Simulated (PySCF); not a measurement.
# C3H7F3GeO: magnetic properties

Aim: compute the magnetic properties of C3H7F3GeO (`C[C@@H]([GeH3])OC(F)(F)F`).

Programs: PySCF 2.14.0, with routines of our own; each step states its level. All values are computed. Atoms count from 0.

### 1 The starting structure

15 atoms, charge 0, multiplicity 1; geometry from: GFN2-xTB.

### 2 Magnetic properties: GIAO PBE/pcSseg-1

What the job is given:

```
{"job": {"kind": "mag", "xc": "PBE", "basis": "pcSseg-1", "isotopologues": 2}, "charge": 0, "multiplicity": 1}
C     -0.967818     1.221570    -1.149074
C     -0.117693     0.651186    -0.028828
Ge    -1.036564    -0.882399     0.874436
O      1.162452     0.293455    -0.627132
C      1.882433    -0.520719     0.082219
F      1.412169    -1.801449     0.087418
F      1.963098    -0.200785     1.389667
F      3.122340    -0.589164    -0.380942
H     -1.905759     1.587924    -0.738047
H     -0.447673     2.040247    -1.640802
H     -1.179170     0.451432    -1.888010
H      0.092271     1.438556     0.706410
H     -0.337454    -1.382359     2.091292
H     -2.358590    -0.316749     1.298088
H     -1.288456    -1.982758    -0.098606
```

Level: GIAO PBE/pcSseg-1 magnetisability, rotational g tensor and spin-rotation constants, non-relativistic, gas phase.

Launch:

```sh
$ OMP_NUM_THREADS=1 python excited_run.py task.json out
```

The driver reads the jobs from task.json and runs them one after another.

The program printed:

```text
coarse grid: 61344 points
cycle   1  E = -2568.9480539454  dE =  4.932e-01  |g| = 1.512e+00  |ddm| = 3.501e+00
cycle   2  E = -2568.4259514550  dE =  5.221e-01  |g| = 2.375e+00  |ddm| = 1.860e+00
cycle   3  E = -2569.1893522582  dE = -7.634e-01  |g| = 2.832e-01  |ddm| = 1.337e+00
cycle   4  E = -2569.2006353329  dE = -1.128e-02  |g| = 1.114e-01  |ddm| = 2.060e-01
cycle   5  E = -2569.2019688998  dE = -1.334e-03  |g| = 3.853e-02  |ddm| = 8.226e-02
cycle   6  E = -2569.2022090423  dE = -2.401e-04  |g| = 9.920e-03  |ddm| = 2.740e-02
cycle   7  E = -2569.2022246650  dE = -1.562e-05  |g| = 1.801e-03  |ddm| = 9.436e-03
cycle   8  E = -2569.2022253272  dE = -6.623e-07  |g| = 4.456e-04  |ddm| = 2.060e-03
final grid: 130288 points
cycle   9  E = -2569.2020763813  dE = -1.139e-07  |g| = 7.757e-04  |ddm| = 3.290e-03
cycle  10  E = -2569.2020761591  dE =  2.222e-07  |g| = 1.400e-03  |ddm| = 1.397e-03
cycle  11  E = -2569.2020764869  dE = -3.279e-07  |g| = 1.382e-04  |ddm| = 8.720e-04
cycle  12  E = -2569.2020764907  dE = -3.752e-09  |g| = 2.048e-05  |ddm| = 1.197e-04
cycle  13  E = -2569.2020764908  dE = -7.049e-11  |g| = 7.879e-06  |ddm| = 1.803e-05
converged SCF energy = -2569.2020764908

Magnetisability tensor (1e-30 J/T^2)
    -1423.07        1.97       21.03
        1.97    -1384.17        7.92
       21.03        7.92    -1397.55
isotropic -1401.60   principal values   -1435.00  -1392.80  -1376.99
isotropic susceptibility -84.406 1e-6 cm^3/mol

Inertial axes            a          b          c
rot. const./GHz      2.2153     1.0086     0.8101
chi total           -86.049    -84.036    -83.134
chi diamagnetic    -644.284  -1147.048  -1444.887
chi paramagnetic    558.235   1063.012   1361.754
quadrupole/D A       -3.659      3.053      0.606
g nuclear            0.5638     0.4931     0.5100
g electronic        -0.5810    -0.5037    -0.5183
g total             -0.0171    -0.0106    -0.0083

Spin-rotation constants (kHz, H = +C I.J)
atom  isotope        aa         bb         cc
  5    19F        3.979      1.425      0.967
  6    19F        3.694      1.534      0.872
  7    19F        2.022      1.732      1.209
  8     1H        0.006     -0.109     -0.078
  9     1H       -0.157     -0.007     -0.090
 10     1H       -0.251     -0.110      0.022
 11     1H       -0.238     -0.096      0.048
 12     1H       -0.172     -0.001     -0.055
 13     1H        0.034     -0.093     -0.068
 14     1H       -0.214     -0.095      0.028
  0    13C*       0.333      0.147      0.131
  1    13C*       0.397      0.274      0.208
  2   73Ge*      -0.607     -0.257     -0.229
  3    17O*      -0.384     -0.144     -0.133
  4    13C*       0.715      0.316      0.265
* in the singly substituted isotopologue

Isotopologues: g along a, b, c
2H    at 8,9,10,11,12,1    -0.0151    -0.0102    -0.0079
13C   at 0                 -0.0168    -0.0106    -0.0083
```

Wall time 38 s (1 thread of Arm Neoverse V2, shared host); peak memory 0.73 GiB.

From this job:

```csv
quantity,value
magnetisability,-1402·10⁻³⁰ J/T²
molar susceptibility,-84.4·10⁻⁶ cm³/mol
"rotational g (a, b, c)","-0.0171, -0.0106, -0.0083"
```

### 3 Summary of results

| quantity | value |
| --- | --- |
| magnetisability (step 2, GIAO PBE/pcSseg-1) | -1402·10⁻³⁰ J/T² |
| molar susceptibility (step 2, GIAO PBE/pcSseg-1) | -84.4·10⁻⁶ cm³/mol |
| rotational g (a, b, c) (step 2, GIAO PBE/pcSseg-1) | -0.0171, -0.0106, -0.0083 |

**Reading.** Steps that list no spin-orbit terms leave them out, which matters at and beside the heavy atoms. Vibrational averaging and real surroundings are missing from these values.
